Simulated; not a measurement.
Geometry optimisation, DFT PBE, scalar-relativistic, plane waves, PAW.

The input (input.yaml):

```yaml
crystal:
  lattice:
    - [-4.120498, -4.228567, 0.0]
    - [4.120498, -4.228567, 0.0]
    - [-2.017813, 0.0, 5.382106]
  atoms:
    - { symbol: Rb, position: [0.0490841, 0.19078363, 0.27577262] }
    - { symbol: Rb, position: [0.94078374, 0.7990841, 0.72422738] }
    - { symbol: H, position: [0.8175531, 0.283371, 0.93530058] }
    - { symbol: H, position: [0.03337103, 0.56755303, 0.06469942] }
    - { symbol: O, position: [0.93551163, 0.32565974, 0.80478984] }
    - { symbol: O, position: [0.07565977, 0.68551156, 0.19521016] }
    - { symbol: Rb, position: [0.54908414, 0.69078367, 0.27577262] }
    - { symbol: Rb, position: [0.4407837, 0.29908407, 0.72422738] }
    - { symbol: H, position: [0.31755308, 0.78337103, 0.93530058] }
    - { symbol: H, position: [0.53337106, 0.06755301, 0.06469942] }
    - { symbol: O, position: [0.4355116, 0.82565977, 0.80478984] }
    - { symbol: O, position: [0.5756598, 0.18551153, 0.19521016] }
    - { symbol: Li, position: [0.69401803, 0.53300959, 0.72463544], spin: 1.0 }
magnetization:
  spin_polarized: true
basis:
  ecutwfc: 420.0
kpoints:
  mp_grid: { grid: [2, 2, 2] }
hamiltonian:
  xc: pbe
scf:
  occupations: { method: gaussian, width: 0.02 }
  lower_state_search: "off"
relax:
  f_tol: 0.03
  max_steps: 60
  adjacent_minimum: "off"
```

Launched with:

```bash
$ dft run input.yaml --threads 1 --pin off --max-ram 3072MiB --backend cpu --events-out ev --progress --plain --runs-dir out
```

Task: Where does it end, and by what steps?

Result: It converged. The force dipped under the threshold on the way, but the program's further checks kept it going. Limits of this set-up: coarse k mesh. After 24 steps the energy has fallen by 1.622 eV; Rb2 moved furthest, 1.42 Å. Parted: Rb2–H9, Rb8–H10. Joined: O6–Li13.

```csv
step,energy less start (eV),largest force component (eV/Å),accepted
0,0.0000,2.697,yes
1,-0.7451,1.241,yes
2,-1.1978,1.056,yes
3,-1.2904,0.534,yes
4,-1.3640,0.253,yes
5,-1.3440,0.445,no
6,-1.4020,0.121,yes
7,-1.4233,0.114,yes
8,-1.4398,0.179,yes
9,-1.4521,0.463,yes
10,-1.4797,0.368,yes
11,-1.5119,0.261,yes
12,-1.5268,0.266,yes
13,-1.5382,0.210,yes
14,-1.5493,0.109,yes
15,-1.5687,0.687,yes
16,-1.5587,1.537,no
17,-1.5959,0.507,yes
18,-1.6103,0.331,yes
19,-1.5964,0.246,no
20,-1.6187,0.109,yes
21,-1.6150,0.093,no
22,-1.6212,0.137,yes
23,-1.6219,0.024,yes
24,-1.6219,0.024,yes
```

```xyz
13
Lattice="-4.1205 -4.2286 0.0000 4.1205 -4.2286 0.0000 -2.0178 0.0000 5.3821" Properties=species:S:1:pos:R:3
Rb -0.025 -1.152 0.765
Rb -1.012 -7.844 3.061
H -3.970 -4.067 5.720
H 2.247 -2.495 0.452
O -3.758 -4.785 5.063
O 2.583 -3.354 0.125
Rb 0.129 -4.798 1.721
Rb -1.823 -3.156 3.797
H -0.255 -4.869 4.779
H -2.587 -2.393 0.500
O -0.686 -5.651 4.366
O -2.396 -2.795 1.382
Li -2.679 -6.069 4.461
```

The run took 3.5 min on 1 thread of Arm Neoverse V1, on a shared host, peak memory 0.48 GiB.
